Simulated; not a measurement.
# HfSc2O3: what a guessed cell relaxes into, part 2 of 3

Aim: relax a trial structure of HfSc2O3 and see where it ends.

DFT PBE, scalar-relativistic, plane waves, PAW.

## Step 3: Rough relaxation on the coarse mesh

File input.yaml:

```yaml
crystal:
  lattice:
    - [3.37495919, 0.0, 0.0]
    - [0.0, 3.37495919, 0.0]
    - [0.0, 0.0, 7.43535196]
  atoms:
    - { symbol: Hf, position: [0.0, 0.0, 0.0] }
    - { symbol: Sc, position: [0.0, 0.5, 0.73150003] }
    - { symbol: Sc, position: [0.5, 0.0, 0.26849997] }
    - { symbol: O, position: [0.0, 0.5, 0.38350001] }
    - { symbol: O, position: [0.5, 0.0, 0.61649999] }
    - { symbol: O, position: [0.5, 0.5, 0.0] }
basis:
  ecutwfc: 420
kpoints:
  mp_grid: { grid: [6, 6, 4] }
hamiltonian:
  xc: pbe
scf:
  occupations: { method: gaussian, width: 0.1 }
  lower_state_search: "off"
output:
  forces: true
  stress: true
  eigenvalues: true
relax:
  adjacent_minimum: "off"
  f_tol: 0.04
  max_steps: 70
  cell: { stress_tol: 0.4 }
```

On the command line:

```bash
> dft run input.yaml --threads 1 --pin off --max-ram 2560MiB --backend cpu --events-out ev --progress --plain --runs-dir out
```

The program printed:

```text
Warning: RAYON_NUM_THREADS=1 ignored (pool sized by the plan → 1); use --threads N
Engine: dft, x86_64-unknown-linux-gnu
Pseudopotentials: kind: paw
Pseudopotential: Hf, paw, valence charge 26, recommended cutoff 420 eV (normal), Hf.paw
Pseudopotential: Sc, paw, valence charge 11, recommended cutoff 420 eV (normal), Sc.paw
Pseudopotential: O, paw, valence charge 6, recommended cutoff 420 eV (normal), O.paw
Functional definition: PBE
  parameter kappa = 0.804
  parameter beta = 0.06672455060314922
  exchange = pbe_x(kappa = kappa, mu = beta*pi^2/3)
  correlation = pbe_c(beta = beta)
Crystal: 6 atoms, lattice volume = 84.691 Å³
Basis set: ecut = 420 eV, 1657 PW (Γ), exchange–correlation on 48×48×100 points (8 copies of the dense FFT grid, shifted against one another)
Bands: 40, of which v1, the nominal top of the filled ones, is band 33 counted from 1 (32 counted from 0)
Symmetry: 8 space group operations
Space group: P-4m2 (ITA 115), of the structure as read, at distance tolerance 4.4e-5 Å
k-points: 30 of 144 (time reversal used)
Non-local potential: Hf, projectors of the file, l = 0: 3, l = 1: 2, l = 2: 2, l = 3: 3
Non-local potential: Sc, projectors of the file, l = 0: 3, l = 1: 2, l = 2: 3, l = 3: 1
Non-local potential: O, projectors of the file, l = 0: 2, l = 1: 2, l = 2: 1
PAW form: soft (Blöchl's): semilocal exchange-correlation on the pseudo side does not see the compensation charge
PAW one-centre angular grid: Hf, 590 points (default); XC on 64 Gauss nodes
PAW one-centre angular grid: Sc, 590 points (default); XC on 64 Gauss nodes
PAW one-centre angular grid: O, 110 points (default); XC on 64 Gauss nodes
Initial density: superposition of atomic densities (neutral atoms: chi_scale 0, normalization atom), corrected by the library's trained network
Initial wavefunctions: pseudopotential atomic-orbital guess
Functional: x = pbe(κ = 0.804, μ = 0.2195149727645171), c = pbe(β = 0.06672455060314922)
SCF iter   1: F=—  HF=-21695.841983 eV  |F-HF|=—  |Δ(HF+E_count)|=         —  Δρ=1.50e-2  dr2=5.90e-1  ethr=1.77e-3  ⟨swp⟩=4.3  Hψ=3982  notcnv=0
preconditioner: auto → Kerker (q_TF=auto, 2.617 Å⁻¹)  [metal: Δε(μ)=0.031 eV  Ē_g=14.613 eV  σ=0.100 eV  W_gap=0.17  n_scr=26 (ndim 8)  ℏωp=29.7 eV  f_vac=0.008  D(μ)=6.42/eV (n_scr^D=64)]
SCF iter   2: F=—  HF=-21695.790862 eV  |F-HF|=—  |Δ(HF+E_count)|=   5.11e-2  Δρ=6.81e-3  dr2=2.39e-1  ethr=8.94e-4  ⟨swp⟩=1.0  Hψ=1441  notcnv=0  defer=11
SCF iter   3: F=—  HF=-21695.755614 eV  |F-HF|=—  |Δ(HF+E_count)|=   3.52e-2  Δρ=2.59e-3  dr2=4.78e-2  ethr=3.62e-4  ⟨swp⟩=2.0  Hψ=1339  notcnv=0  defer=11
SCF iter   4: F=—  HF=-21695.747223 eV  |F-HF|=—  |Δ(HF+E_count)|=   8.39e-3  Δρ=1.15e-3  dr2=1.96e-3  ethr=7.24e-5  ⟨swp⟩=2.0  Hψ=1502  notcnv=0  defer=37
SCF iter   5: F=—  HF=-21695.747262 eV  |F-HF|=—  |Δ(HF+E_count)|=   3.92e-5  Δρ=5.90e-4  dr2=6.49e-4  ethr=2.96e-6  ⟨swp⟩=2.1  Hψ=2154  notcnv=0  defer=37
SCF iter   6: F=—  HF=-21695.747072 eV  |F-HF|=—  |Δ(HF+E_count)|=   1.90e-4  Δρ=2.58e-4  dr2=1.29e-4  ethr=9.84e-7  ⟨swp⟩=2.0  Hψ=2171  notcnv=0  defer=37
SCF iter   7: F=—  HF=-21695.747031 eV  |F-HF|=—  |Δ(HF+E_count)|=   4.09e-5  Δρ=1.48e-4  dr2=3.70e-5  ethr=1.95e-7  ⟨swp⟩=2.0  Hψ=2162  notcnv=0  defer=37
SCF iter   8: F=—  HF=-21695.746880 eV  |F-HF|=—  |Δ(HF+E_count)|=   1.51e-4  Δρ=4.42e-5  dr2=3.43e-6  ethr=5.60e-8  ⟨swp⟩=2.0  Hψ=1838  notcnv=0  defer=37
SCF iter   9: F=—  HF=-21695.746881 eV  |F-HF|=—  |Δ(HF+E_count)|=   4.62e-7  Δρ=1.83e-5  dr2=3.61e-7  ethr=5.20e-9  ⟨swp⟩=2.0  Hψ=2137  notcnv=0  defer=37
SCF iter  10: F=-21695.746881 eV  HF=-21695.746881 eV  |F-HF|=5.90e-9  |Δ(HF+E_count)|=   6.56e-8  Δρ=4.64e-6  dr2=1.84e-8  ethr=1.52e-10  ⟨swp⟩=9.0  Hψ=4806  notcnv=0
SCF 1 converged in 10 iterations: F = -21695.746881 eV  dr2 = 1.84e-8
relax step   1: F+E_penalty+E_count = -21695.74688082 eV  Δ(F+E_penalty+E_count) = +0.000e0 eV  max|allowed force component| = 7.485e0 eV/Å  Δτ_max = 0.0000 Å  P = -10.444 GPa  Ω = 84.691 Å³  (10 SCF iters, dr2 threshold 1.00e-7 eV, accepted)
Crystal: 6 atoms, lattice volume = 82.336 Å³
Basis set: ecut = 420 eV, 1641 PW (Γ), exchange–correlation on 48×48×100 points (8 copies of the dense FFT grid, shifted against one another)
Initial density: handed on by an earlier stage of this run
Initial wavefunctions: those handed on with the density
iter 1 solved again at ethr=1.18e-3 eV; its pass at ethr=3.10e-3 eV (dr2=7.81e-1 eV) is discarded
SCF iter   1: F=—  HF=-21698.998420 eV  |F-HF|=—  |Δ(HF+E_count)|=         —  Δρ=2.49e-2  dr2=7.77e-1  ethr=1.18e-3  ⟨swp⟩=1.0  Hψ=6677  notcnv=0
preconditioner: auto → Kerker (q_TF=auto, 2.630 Å⁻¹)  [metal: Δε(μ)=0.044 eV  Ē_g=16.690 eV  σ=0.100 eV  W_gap=0.24  n_scr=26 (ndim 8)  ℏωp=31.7 eV  f_vac=0.000  D(μ)=3.76/eV (n_scr^D=38)]
SCF iter   2: F=—  HF=-21698.905172 eV  |F-HF|=—  |Δ(HF+E_count)|=   9.32e-2  Δρ=1.01e-2  dr2=2.06e-1  ethr=1.18e-3  ⟨swp⟩=2.1  Hψ=1603  notcnv=0
SCF iter   3: F=—  HF=-21698.879973 eV  |F-HF|=—  |Δ(HF+E_count)|=   2.52e-2  Δρ=3.26e-3  dr2=4.75e-2  ethr=3.13e-4  ⟨swp⟩=1.4  Hψ=1486  notcnv=0  defer=1
SCF iter   4: F=—  HF=-21698.874875 eV  |F-HF|=—  |Δ(HF+E_count)|=   5.10e-3  Δρ=2.01e-3  dr2=9.15e-3  ethr=7.20e-5  ⟨swp⟩=2.0  Hψ=1742  notcnv=0  defer=1
SCF iter   5: F=—  HF=-21698.870230 eV  |F-HF|=—  |Δ(HF+E_count)|=   4.64e-3  Δρ=1.38e-3  dr2=4.05e-3  ethr=1.39e-5  ⟨swp⟩=2.0  Hψ=1973  notcnv=0  defer=1
SCF iter   6: F=—  HF=-21698.869560 eV  |F-HF|=—  |Δ(HF+E_count)|=   6.71e-4  Δρ=5.07e-4  dr2=4.39e-4  ethr=6.13e-6  ⟨swp⟩=2.3  Hψ=1658  notcnv=0  defer=1
SCF iter   7: F=—  HF=-21698.869534 eV  |F-HF|=—  |Δ(HF+E_count)|=   2.60e-5  Δρ=1.91e-4  dr2=3.19e-5  ethr=6.65e-7  ⟨swp⟩=2.0  Hψ=1855  notcnv=0  defer=24
SCF iter   8: F=—  HF=-21698.869533 eV  |F-HF|=—  |Δ(HF+E_count)|=   9.92e-7  Δρ=6.50e-5  dr2=3.46e-6  ethr=4.83e-8  ⟨swp⟩=2.0  Hψ=1815  notcnv=0  defer=25
SCF iter   9: F=-21698.869533 eV  HF=-21698.869533 eV  |F-HF|=1.15e-7  |Δ(HF+E_count)|=   6.44e-8  Δρ=1.51e-5  dr2=1.80e-7  ethr=9.09e-10  ⟨swp⟩=10.2  Hψ=5661  notcnv=0
SCF 2 converged in 9 iterations: F = -21698.869533 eV  dr2 = 1.80e-7
relax step   2: F+E_penalty+E_count = -21698.86953251 eV  Δ(F+E_penalty+E_count) = -3.123e0 eV  max|allowed force component| = 5.357e0 eV/Å  Δτ_max = 0.1950 Å  P = -10.950 GPa  Ω = 82.336 Å³  energy of the carried Pulay correction = +6.823e-3 eV  (9 SCF iters, dr2 threshold 6.00e-7 eV, accepted)
Crystal: 6 atoms, lattice volume = 78.552 Å³
Basis set: ecut = 420 eV, 1537 PW (Γ), exchange–correlation on 48×48×100 points (8 copies of the dense FFT grid, shifted against one another)
iter 1 solved again at ethr=1.02e-3 eV; its pass at ethr=3.10e-3 eV (dr2=6.76e-1 eV) is discarded
SCF iter   1: F=—  HF=-21701.425148 eV  |F-HF|=—  |Δ(HF+E_count)|=         —  Δρ=2.15e-2  dr2=6.76e-1  ethr=1.02e-3  ⟨swp⟩=1.0  Hψ=6655  notcnv=0
preconditioner: auto → Kerker (q_TF=auto, 2.650 Å⁻¹)  [metal: Δε(μ)=0.038 eV  Ē_g=16.994 eV  σ=0.100 eV  W_gap=0.20  n_scr=26 (ndim 8)  ℏωp=32.5 eV  f_vac=0.000  D(μ)=3.47/eV (n_scr^D=30)]
SCF iter   2: F=—  HF=-21701.363485 eV  |F-HF|=—  |Δ(HF+E_count)|=   6.17e-2  Δρ=1.03e-2  dr2=2.04e-1  ethr=1.02e-3  ⟨swp⟩=2.3  Hψ=1495  notcnv=0  defer=1
SCF iter   3: F=—  HF=-21701.343442 eV  |F-HF|=—  |Δ(HF+E_count)|=   2.00e-2  Δρ=2.58e-3  dr2=2.49e-2  ethr=3.10e-4  ⟨swp⟩=2.0  Hψ=1984  notcnv=0  defer=3
SCF iter   4: F=—  HF=-21701.338089 eV  |F-HF|=—  |Δ(HF+E_count)|=   5.35e-3  Δρ=1.65e-3  dr2=7.87e-3  ethr=3.77e-5  ⟨swp⟩=2.0  Hψ=1912  notcnv=0  defer=3
SCF iter   5: F=—  HF=-21701.336137 eV  |F-HF|=—  |Δ(HF+E_count)|=   1.95e-3  Δρ=9.89e-4  dr2=1.81e-3  ethr=1.19e-5  ⟨swp⟩=2.0  Hψ=1724  notcnv=0  defer=3
SCF iter   6: F=—  HF=-21701.335815 eV  |F-HF|=—  |Δ(HF+E_count)|=   3.22e-4  Δρ=3.68e-4  dr2=2.83e-4  ethr=2.74e-6  ⟨swp⟩=2.0  Hψ=1448  notcnv=0  defer=3
SCF iter   7: F=—  HF=-21701.336056 eV  |F-HF|=—  |Δ(HF+E_count)|=   2.41e-4  Δρ=1.62e-4  dr2=3.41e-5  ethr=4.29e-7  ⟨swp⟩=2.4  Hψ=2060  notcnv=0  defer=6
SCF iter   8: F=—  HF=-21701.336056 eV  |F-HF|=—  |Δ(HF+E_count)|=   8.89e-7  Δρ=4.70e-5  dr2=2.62e-6  ethr=5.16e-8  ⟨swp⟩=2.0  Hψ=1922  notcnv=0  defer=7
SCF iter   9: F=-21701.336057 eV  HF=-21701.336057 eV  |F-HF|=4.19e-7  |Δ(HF+E_count)|=   5.27e-7  Δρ=1.60e-5  dr2=2.77e-7  ethr=9.09e-10  ⟨swp⟩=10.4  Hψ=6660  notcnv=0
SCF 3 converged in 9 iterations: F = -21701.336057 eV  dr2 = 2.77e-7
relax step   3: F+E_penalty+E_count = -21701.33605658 eV  Δ(F+E_penalty+E_count) = -2.467e0 eV  max|allowed force component| = 2.886e0 eV/Å  Δτ_max = 0.1948 Å  P = -6.422 GPa  Ω = 78.552 Å³  energy of the carried Pulay correction = +1.820e-2 eV  (9 SCF iters, dr2 threshold 6.00e-7 eV, accepted)
[... from here on, the SCF cycles and remarks between the steps are left out ...]
relax step   4: F+E_penalty+E_count = -21702.71794653 eV  Δ(F+E_penalty+E_count) = -1.382e0 eV  max|allowed force component| = 4.217e-1 eV/Å  Δτ_max = 0.1889 Å  P = +4.933 GPa  Ω = 75.562 Å³  energy of the carried Pulay correction = +2.757e-2 eV  (10 SCF iters, dr2 threshold 6.00e-7 eV, accepted)
relax step   5: F+E_penalty+E_count = -21702.89683201 eV  Δ(F+E_penalty+E_count) = -1.789e-1 eV  max|allowed force component| = 1.257e-1 eV/Å  Δτ_max = 0.0410 Å  P = -0.798 GPa  Ω = 79.650 Å³  energy of the carried Pulay correction = +1.484e-2 eV  (9 SCF iters, dr2 threshold 6.00e-7 eV, accepted)
relax step   6: F+E_penalty+E_count = -21702.92249085 eV  Δ(F+E_penalty+E_count) = -2.566e-2 eV  max|allowed force component| = 1.499e-1 eV/Å  Δτ_max = 0.0252 Å  P = +1.129 GPa  Ω = 79.748 Å³  energy of the carried Pulay correction = +1.455e-2 eV  (8 SCF iters, dr2 threshold 6.00e-7 eV, accepted)
relax step   7: F+E_penalty+E_count = -21702.92250784 eV  Δ(F+E_penalty+E_count) = -1.699e-5 eV  max|allowed force component| = 9.828e-2 eV/Å  Δτ_max = 0.0203 Å  P = -0.520 GPa  Ω = 80.441 Å³  energy of the carried Pulay correction = +1.246e-2 eV  (9 SCF iters, dr2 threshold 6.00e-7 eV, accepted)
relax step   8: F+E_penalty+E_count = -21702.92484973 eV  Δ(F+E_penalty+E_count) = -2.342e-3 eV  max|allowed force component| = 8.846e-3 eV/Å  Δτ_max = 0.0088 Å  P = +0.025 GPa  Ω = 80.203 Å³  energy of the carried Pulay correction = +1.317e-2 eV  (9 SCF iters, dr2 threshold 6.00e-7 eV, accepted)
relax step   9: F+E_penalty+E_count = -21702.99186283 eV  Δ(F+E_penalty+E_count) = -6.701e-2 eV  max|allowed force component| = 2.868e-3 eV/Å  Δτ_max = 0.0000 Å  P = +0.919 GPa  Ω = 80.203 Å³  stress off target by 2.89e0 GPa  SCF on the basis re-selected at this cell (its energy is not comparable with the rows above)  (7 SCF iters)
relax step  10: F+E_penalty+E_count = -21703.00348150 eV  Δ(F+E_penalty+E_count) = -1.162e-2 eV  max|allowed force component| = 7.734e-3 eV/Å  Δτ_max = 0.0115 Å  P = +0.426 GPa  Ω = 81.162 Å³  energy of the carried Pulay correction = -2.773e-3 eV  (7 SCF iters, dr2 threshold 6.00e-7 eV, accepted)
relax step  11: F+E_penalty+E_count = -21703.00354047 eV  Δ(F+E_penalty+E_count) = -5.897e-5 eV  max|allowed force component| = 4.190e-3 eV/Å  Δτ_max = 0.0048 Å  P = -0.054 GPa  Ω = 81.768 Å³  energy of the carried Pulay correction = -4.536e-3 eV  (6 SCF iters, dr2 threshold 6.00e-7 eV, accepted)
iter 1 solved again at ethr=9.65e-8 eV; its pass at ethr=3.10e-3 eV (dr2=6.37e-5 eV) is discarded
SCF iter   1: F=—  HF=-21703.009391 eV  |F-HF|=—  |Δ(HF+E_count)|=         —  Δρ=2.38e-4  dr2=6.92e-6  ethr=9.65e-8  ⟨swp⟩=3.2  Hψ=7005  notcnv=0
preconditioner: auto → Kerker (q_TF=auto, 2.633 Å⁻¹)  [metal: Δε(μ)=0.070 eV  Ē_g=15.622 eV  σ=0.100 eV  W_gap=0.34  n_scr=26 (ndim 8)  ℏωp=30.2 eV  f_vac=0.000  D(μ)=4.13/eV (n_scr^D=48)]
SCF iter   2: F=—  HF=-21703.009594 eV  |F-HF|=—  |Δ(HF+E_count)|=   2.03e-4  Δρ=1.18e-4  dr2=1.56e-6  ethr=1.05e-8  ⟨swp⟩=2.0  Hψ=1978  notcnv=0
SCF iter   3: F=—  HF=-21703.009607 eV  |F-HF|=—  |Δ(HF+E_count)|=   1.32e-5  Δρ=3.33e-5  dr2=2.56e-7  ethr=2.36e-9  ⟨swp⟩=2.0  Hψ=1830  notcnv=0
SCF iter   4: F=—  HF=-21703.009608 eV  |F-HF|=—  |Δ(HF+E_count)|=   1.03e-6  Δρ=8.46e-6  dr2=5.69e-8  ethr=3.87e-10  ⟨swp⟩=2.0  Hψ=2177  notcnv=0
SCF iter   5: F=—  HF=-21703.009608 eV  |F-HF|=—  |Δ(HF+E_count)|=   1.81e-8  Δρ=3.21e-6  dr2=2.40e-8  ethr=8.62e-11  ⟨swp⟩=2.0  Hψ=1747  notcnv=0
SCF iter   6: F=-21703.009608 eV  HF=-21703.009608 eV  |F-HF|=9.75e-10  |Δ(HF+E_count)|=   1.68e-9  Δρ=7.41e-7  dr2=1.12e-9  ethr=5.82e-12  ⟨swp⟩=3.4  Hψ=4458  notcnv=0
SCF 12 converged in 6 iterations: F = -21703.009608 eV  dr2 = 1.12e-9
relax step  12: F+E_penalty+E_count = -21703.00960849 eV  Δ(F+E_penalty+E_count) = -6.068e-3 eV  max|allowed force component| = 3.618e-3 eV/Å  Δτ_max = 0.0000 Å  P = +0.064 GPa  Ω = 81.768 Å³  stress off target by 2.73e-1 GPa  SCF on the basis re-selected at this cell (its energy is not comparable with the rows above)  (6 SCF iters)
basis re-selected at this cell: Δ(F+E_penalty+E_count) = -6.068e-3 eV, ΔP = +0.119 GPa vs the last step (what re-selecting the basis moved, of the pressure what is left beyond the Pulay correction that the steps carried, after the strain that the cell walked since its last selection, with what the two solves' SCF thresholds leave and, on support functions, any second-order correction that the steps lacked; it is no measure of the basis error at this ecutwfc). This SCF's stress stands 2.73e-1 GPa from its target on what of the cell is left free (relax.cell.stress_tol is 4.00e-1 GPa) and its largest allowed force component is 3.62e-3 eV/Å (relax.f_tol is 4.00e-2 eV/Å): within both
SCF converged after 6 iterations
Free energy (F): -21703.009608 eV
Harris-Foulkes:  -21703.009608 eV  (|F-HF|=9.75e-10)
Internal energy: -21702.988936 eV  (E = F + TS)
E sigma→0 (E₀):  -21702.999272 eV
Entropy (-TS):   -0.020672 eV (-3.445 meV/atom)
Fermi energy:    14.551049 eV
--- Per-component energies (eV) ---
  E_band       = -316.785869
  E_kinetic    = 1479.626162
  E_local      = -9140.892708  (includes V_loc(G=0)·N_el)
  E_nonlocal   = -937.452162
  E_hartree    = 4004.312554
  E_xc         = -733.896372
  E_vxc        = -812.333335  (∫ρ·V_xc dr)
  E_paw        = -9311.727709  (= ΣΔE_a)
  E_vpaw       = 1085.632305  (= ΣTr[D̂ρ^β])
  E_aug_tail   = 0.007302  (compensation charges beyond the density's cutoff)
  E_ewald      = -7062.966003
  E_smearing   = -0.020672  (= −TS)
  E_closure    = -0.000000  (closes the sum)
  Σ components = -21703.009608   (vs F -21703.009608, Δ=0.00e0)
--- Forces (eV/Å), atoms counted from 1 ---
  atom   1  Hf     0.00000000     0.00000000     0.00000000
  atom   2  Sc    -0.00000000    -0.00000000    -0.00361828
  atom   3  Sc    -0.00000000    -0.00000000     0.00361828
  atom   4  O      0.00000000     0.00000000     0.00085552
  atom   5  O      0.00000000     0.00000000    -0.00085552
  atom   6  O      0.00000000     0.00000000     0.00000000
  max |Σ_I F_I| component: 5.03e-17 eV/Å
--- Stress (GPa, compression-positive) ---
       -0.039850      -0.000000      -0.000000
       -0.000000      -0.039850      -0.000000
       -0.000000      -0.000000       0.272915
  P = ⅓ Tr σ = 0.0644 GPa (0.644 kbar)
--- Band table (eV; the first three rows and the last of 30) ---
  k-point 0: bands = ["-48.0361", "-35.9145", "-35.8730", "-16.6909", "-16.5798", "-16.5798", "-14.8166", "-14.5152", "-14.3822", "-14.3822", "-14.2760", "-14.2760", "-6.6990", "-6.0163", "-5.5903", "1.9934", "1.9934", "2.0357", "2.0475", "2.0751", "2.1021", "2.1021", "7.6878", "7.9780", "9.2449", "9.2449", "9.3486", "9.3486", "9.6149", "10.1226", "10.1226", "11.4807", "12.2922", "13.0515", "13.8252", "15.5915", "16.4485", "16.4485", "16.6347", "16.6347"]
  k-point 1: bands = ["-48.0361", "-35.9145", "-35.8729", "-16.6910", "-16.5798", "-16.5798", "-14.8144", "-14.5173", "-14.3822", "-14.3822", "-14.2760", "-14.2760", "-6.6977", "-6.0178", "-5.5900", "1.9935", "1.9935", "2.0357", "2.0475", "2.0751", "2.1021", "2.1021", "7.6314", "8.1578", "9.2452", "9.2452", "9.2637", "9.3492", "9.3492", "10.1236", "10.1236", "11.9604", "12.2977", "13.0523", "13.8249", "15.0939", "16.2897", "16.2897", "16.8444", "16.8539"]
  k-point 2: bands = ["-48.0361", "-35.9145", "-35.8729", "-16.6912", "-16.5798", "-16.5798", "-14.8123", "-14.5194", "-14.3822", "-14.3822", "-14.2759", "-14.2759", "-6.6963", "-6.0194", "-5.5897", "1.9935", "1.9935", "2.0357", "2.0475", "2.0751", "2.1021", "2.1021", "7.5964", "8.4234", "8.8648", "9.2451", "9.2451", "9.3492", "9.3492", "10.1242", "10.1242", "12.2999", "12.5030", "13.0244", "13.8610", "14.5061", "16.2069", "16.2069", "16.8453", "16.9593"]
  k-point 29: bands = ["-47.9652", "-35.7966", "-35.7966", "-17.1589", "-17.1589", "-16.5515", "-14.7997", "-14.7081", "-14.6952", "-14.6044", "-14.5635", "-14.5635", "-6.4545", "-5.5629", "-5.5629", "2.0222", "2.0258", "2.0258", "2.0845", "2.0956", "2.0956", "2.0980", "7.6357", "7.6986", "8.5476", "8.5476", "9.0840", "9.0840", "9.1463", "9.3416", "9.3862", "13.7266", "13.7266", "14.1942", "14.3751", "14.7413", "15.5405", "17.5023", "17.5023", "17.8500"]
--- Relaxed structure (10 steps of the walk, 10 accepted, 2 SCFs on fresh bases) ---
  F+E_penalty+E_count = -21703.00960849 eV   max|allowed force component| = 3.618e-3 eV/Å   (the final SCF, on the basis selected at the relaxed cell)
  cell:  # Å, volume = 81.7684 Å³
    - [3.062541837202552, -1.1840938827921733e-33, -7.123064763671667e-33]
    - [-1.1840938827921733e-33, 3.0625418372025517, 0.0]
    - [-1.569278043678302e-32, 0.0, 8.718094624366348]
  atoms:
    - { symbol: Hf, position: [-2.2023631874255316e-34, 1.7718513576329463e-84, 8.943454674844688e-19] }
    - { symbol: Sc, position: [1.4355484743947863e-34, 0.49999999999999994, 0.6449009650479559] }
    - { symbol: Sc, position: [0.49999999999999994, 7.035119314056949e-67, 0.3550990349520437] }
    - { symbol: O, position: [-9.531685211975266e-34, 0.49999999999999994, 0.3913606185160493] }
    - { symbol: O, position: [0.49999999999999994, 1.2058187284433715e-66, 0.6086393814839506] }
    - { symbol: O, position: [0.49999999999999994, 0.49999999999999994, 8.943454674844688e-19] }
```

Run time: 3.8 min. Hardware: 1 thread of Intel Xeon at 2.50GHz (Skylake/Cascade Lake), shared host; peak memory 0.43 GiB.

Relaxation path:

```csv
step,energy from step 1 (eV/cell),largest force component (eV/Å),pressure (GPa),volume (Å³)
1,0.0000,7.4855,-10.44,84.69
2,-3.1227,5.3572,-10.95,82.34
3,-5.5892,2.8863,-6.42,78.55
4,-6.9711,0.4217,4.93,75.56
5,-7.1500,0.1257,-0.80,79.65
6,-7.1756,0.1499,1.13,79.75
7,-7.1756,0.0983,-0.52,80.44
8,-7.1780,0.0088,0.02,80.20
9,-7.2450,0.0029,0.92,80.20
10,-7.2566,0.0077,0.43,81.16
11,-7.2567,0.0042,-0.05,81.77
12,-7.2627,0.0036,0.06,81.77
```

Step 1 is the start. Steps 9, 12 each repeat the geometry before them on a plane-wave basis chosen anew, so the energy can jump there without any move.

|  | before | after | change |
| --- | --- | --- | --- |
| a (Å) | 3.375 | 3.063 | -9.3 % |
| b (Å) | 3.375 | 3.063 | -9.3 % |
| c (Å) | 7.435 | 8.718 | +17.3 % |
| volume (Å³/atom) | 14.12 | 13.63 | -3.5 % |
| shortest distance (Å) | 2.386 | 2.166 | -9.3 % |
| space group (0.01 Å) | P-4m2 | P-4m2 | same |

Forces and stress were held to the start's 8 operations: a distortion of lower symmetry was not tested.

(Part 2 of 3 ends here.)
